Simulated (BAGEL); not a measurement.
**C2H4O2Si (SMILES O[SiH]1C=CO1) at RI-MP2/6-31G(d) (density fitting with qzvpp-jkfit, spherical functions)**

Aim: the energy change on altering one bond length of C2H4O2Si at RI-MP2/6-31G* (density fitting with qzvpp-jkfit, spherical functions), from 2 runs. 

The calculation is run with BAGEL 1.2.2.

3 further runs of the same task are left out: 3 set aside as unsound or not needed.

## 1. The system as given

C2H4O2Si: 9 atoms, total charge 0, spin state singlet. SMILES: `O[SiH]1C=CO1`. Geometry: relaxed at GFN2-xTB. This is one conformer, not always the lowest.

Bond lengths: O1–Si2 1.614 Å, Si2–C3 1.890 Å, C3–C4 1.333 Å, Si2–O5 1.711 Å, C4–O5 1.381 Å, O1–H6 0.955 Å, Si2–H7 1.442 Å, C3–H8 1.071 Å, C4–H9 1.076 Å. Some angles: O1–Si2–C3 125.1°, O1–Si2–O5 113.7°, C3–Si2–O5 74.7°, Si2–C3–C4 85.8°, C3–C4–O5 107.6°, Si2–O5–C4 91.8°, O1–Si2–H7 105.8°, C3–Si2–H7 120.9°, O5–Si2–H7 112.6°, Si2–O1–H6 121.2°.

## 2. The energy at RI-MP2/6-31G(d) (density fitting with qzvpp-jkfit, spherical functions)

mp2.json

```json
{ "bagel": [

{
  "title": "molecule",
  "basis": "6-31gs.json",
  "df_basis": "qzvpp-jkfit",
  "angstrom": true,
  "geometry": [
    { "atom": "O", "xyz": [      -0.243540,       1.671680,       1.338390 ] },
    { "atom": "Si", "xyz": [       0.263790,       0.856590,       0.040660 ] },
    { "atom": "C", "xyz": [       0.713060,      -0.979520,       0.016470 ] },
    { "atom": "C", "xyz": [      -0.378020,      -1.135350,      -0.733540 ] },
    { "atom": "O", "xyz": [      -0.997300,       0.094790,      -0.828980 ] },
    { "atom": "H", "xyz": [      -0.963080,       1.347620,       1.876610 ] },
    { "atom": "H", "xyz": [       0.993230,       1.809170,      -0.759750 ] },
    { "atom": "H", "xyz": [       1.460340,      -1.699680,       0.282000 ] },
    { "atom": "H", "xyz": [      -0.848480,      -1.965300,      -1.231860 ] }
  ]
},

{ "title": "hf" },

{ "title": "mp2", "ncore": 9 }

]}
```

The basis set 6-31G* is read from a file made from the Basis Set Exchange's data (not shown).

Run with:

```bash
$ BAGEL_NUM_THREADS=1 BAGEL mp2.json > mp2.out
```

The log of the run:

```text
* using 1 threads per process

  ===============================================================
  ===============================================================

  *** Geometry ***

  { "atom" : "O", "xyz" : [     -0.460224,      3.159017,      2.529191 ] },
  { "atom" : "Si", "xyz" : [      0.498491,      1.618721,      0.076836 ] },
  { "atom" : "C", "xyz" : [      1.347488,     -1.851025,      0.031124 ] },
  { "atom" : "C", "xyz" : [     -0.714354,     -2.145501,     -1.386190 ] },
  { "atom" : "O", "xyz" : [     -1.884624,      0.179127,     -1.566545 ] },
  { "atom" : "H", "xyz" : [     -1.819957,      2.546633,      3.546279 ] },
  { "atom" : "H", "xyz" : [      1.876933,      3.418836,     -1.435719 ] },
  { "atom" : "H", "xyz" : [      2.759643,     -3.211930,      0.532903 ] },
  { "atom" : "H", "xyz" : [     -1.603395,     -3.713879,     -2.327878 ] },

  Number of auxiliary basis functions:      504

  Since a DF basis is specified, we compute 2- and 3-index integrals:
    o Being stored without compression. Storage requirement is 0.027 GB

  Number of basis functions:       82
  Number of electrons      :       46

    * METHOD: MOLECULE                             0.22

  *** RHF ***

  === Nuclear Repulsion ===
   228.0241248989

      * DIIS with orbital gradients will be used.

  === RHF iteration (6-31gs.json) ===
      0       -516.45137565          0.02261199           0.06
      1       -516.63584117          0.01387368           0.05
      2       -516.72566891          0.00189768           0.05
      3       -516.72765399          0.00067627           0.05
      4       -516.72792130          0.00014137           0.05
      5       -516.72793398          0.00004836           0.05
      6       -516.72793597          0.00002170           0.05
      7       -516.72793648          0.00000526           0.05
      8       -516.72793651          0.00000286           0.05
      9       -516.72793651          0.00000081           0.05
     10       -516.72793651          0.00000041           0.05
     11       -516.72793651          0.00000015           0.05
     12       -516.72793651          0.00000007           0.05
     13       -516.72793651          0.00000003           0.05
     14       -516.72793651          0.00000001           0.05
     15       -516.72793651          0.00000001           0.05
    * SCF iteration converged.

    * Permanent dipole moment:
           (   -0.059209,     0.509152,    -0.363186) a.u.

    * METHOD: HF                                   1.01

  *** RHF ***

  === Nuclear Repulsion ===
   228.0241248989

      * DIIS with orbital gradients will be used.

  === RHF iteration (6-31gs.json) ===
      0       -516.72793651          0.00000000           0.05
    * SCF iteration converged.

    * Permanent dipole moment:
           (   -0.059210,     0.509152,    -0.363186) a.u.

  === DF-MP2 calculation ===

    * freezing 9 orbitals
    * 3-index integral transformation done
    * assembly done

      MP2 correlation energy:   -0.6766241063      0.04

      MP2 total energy:       -517.4045606196

    * METHOD: MP2                                  0.16

  ===============================================================
```

It took 1.6 s on 1 thread of Arm Neoverse V2, shared host; peak memory 0.12 GiB.

## 3. The distorted shape

mp2.json

```json
{ "bagel": [

{
  "title": "molecule",
  "basis": "6-31gs.json",
  "df_basis": "qzvpp-jkfit",
  "angstrom": "true",
  "geometry": [
    { "atom": "O", "xyz": [   -0.319637,    1.793940,    1.533044 ] },
    { "atom": "Si", "xyz": [    0.263790,    0.856590,    0.040660 ] },
    { "atom": "C", "xyz": [    0.713060,   -0.979520,    0.016470 ] },
    { "atom": "C", "xyz": [   -0.378020,   -1.135350,   -0.733540 ] },
    { "atom": "O", "xyz": [   -0.997300,    0.094790,   -0.828980 ] },
    { "atom": "H", "xyz": [   -1.039177,    1.469880,    2.071264 ] },
    { "atom": "H", "xyz": [    0.993230,    1.809170,   -0.759750 ] },
    { "atom": "H", "xyz": [    1.460340,   -1.699680,    0.282000 ] },
    { "atom": "H", "xyz": [   -0.848480,   -1.965300,   -1.231860 ] }
  ]
},
{ "title": "hf" },
{ "title": "mp2", "ncore": 9 }

]}
```

The basis set 6-31G* is read from a file made from the Basis Set Exchange's data (not shown).

Run with:

```bash
$ BAGEL_NUM_THREADS=1 BAGEL mp2.json > mp2.out
```

The log of the run:

```text
* using 1 threads per process

  ===============================================================
  ===============================================================

  *** Geometry ***

  { "atom" : "O", "xyz" : [     -0.604026,      3.390055,      2.897033 ] },
  { "atom" : "Si", "xyz" : [      0.498491,      1.618721,      0.076836 ] },
  { "atom" : "C", "xyz" : [      1.347488,     -1.851025,      0.031124 ] },
  { "atom" : "C", "xyz" : [     -0.714354,     -2.145501,     -1.386190 ] },
  { "atom" : "O", "xyz" : [     -1.884624,      0.179127,     -1.566545 ] },
  { "atom" : "H", "xyz" : [     -1.963760,      2.777671,      3.914122 ] },
  { "atom" : "H", "xyz" : [      1.876933,      3.418836,     -1.435719 ] },
  { "atom" : "H", "xyz" : [      2.759643,     -3.211930,      0.532903 ] },
  { "atom" : "H", "xyz" : [     -1.603395,     -3.713879,     -2.327878 ] },

  Number of auxiliary basis functions:      504

  Since a DF basis is specified, we compute 2- and 3-index integrals:
    o Being stored without compression. Storage requirement is 0.027 GB

  Number of basis functions:       82
  Number of electrons      :       46

    * METHOD: MOLECULE                             0.22

  *** RHF ***

  === Nuclear Repulsion ===
   220.7139616199

      * DIIS with orbital gradients will be used.

  === RHF iteration (6-31gs.json) ===
      0       -516.39618473          0.02370958           0.06
      1       -516.58393754          0.01556494           0.06
      2       -516.70013864          0.00200067           0.06
      3       -516.70243683          0.00066358           0.06
      4       -516.70271540          0.00013606           0.06
      5       -516.70273025          0.00004939           0.05
      6       -516.70273254          0.00002442           0.05
      7       -516.70273322          0.00000567           0.05
      8       -516.70273324          0.00000333           0.05
      9       -516.70273325          0.00000087           0.05
     10       -516.70273325          0.00000042           0.05
     11       -516.70273325          0.00000017           0.05
     12       -516.70273325          0.00000007           0.05
     13       -516.70273325          0.00000003           0.05
     14       -516.70273325          0.00000001           0.05
     15       -516.70273325          0.00000001           0.05
    * SCF iteration converged.

    * Permanent dipole moment:
           (   -0.212674,     0.769266,     0.025270) a.u.

    * METHOD: HF                                   1.03

  *** RHF ***

  === Nuclear Repulsion ===
   220.7139616199

      * DIIS with orbital gradients will be used.

  === RHF iteration (6-31gs.json) ===
      0       -516.70273325          0.00000000           0.05
    * SCF iteration converged.

    * Permanent dipole moment:
           (   -0.212675,     0.769267,     0.025270) a.u.

  === DF-MP2 calculation ===

    * freezing 9 orbitals
    * 3-index integral transformation done
    * assembly done

      MP2 correlation energy:   -0.6829056141      0.03

      MP2 total energy:       -517.3856388646

    * METHOD: MP2                                  0.16

  ===============================================================
```

It took 1.6 s on 1 thread of Arm Neoverse V2, shared host; peak memory 0.12 GiB.

## 4. Results

At RI-MP2/6-31G* (density fitting with qzvpp-jkfit, spherical functions), 9 core orbitals frozen:

| quantity | value |
| --- | --- |
| first shape: total energy | -517.40456 Eh |
| first shape: correlation energy (9 core orbitals frozen) | -676.6 mEh |
| distorted shape: total energy | -517.38564 Eh |
| distorted shape: correlation energy (9 core orbitals frozen) | -682.9 mEh |
| energy change with the O1–Si2 bond stretched from 1.614 to 1.856 Å | 0.515 eV |

**Reading.** With the O1–Si2 bond stretched from 1.614 to 1.856 Å the energy rises by 0.51 eV (11.9 kcal/mol). The first shape isn't relaxed at this level, so the change isn't measured from a minimum.
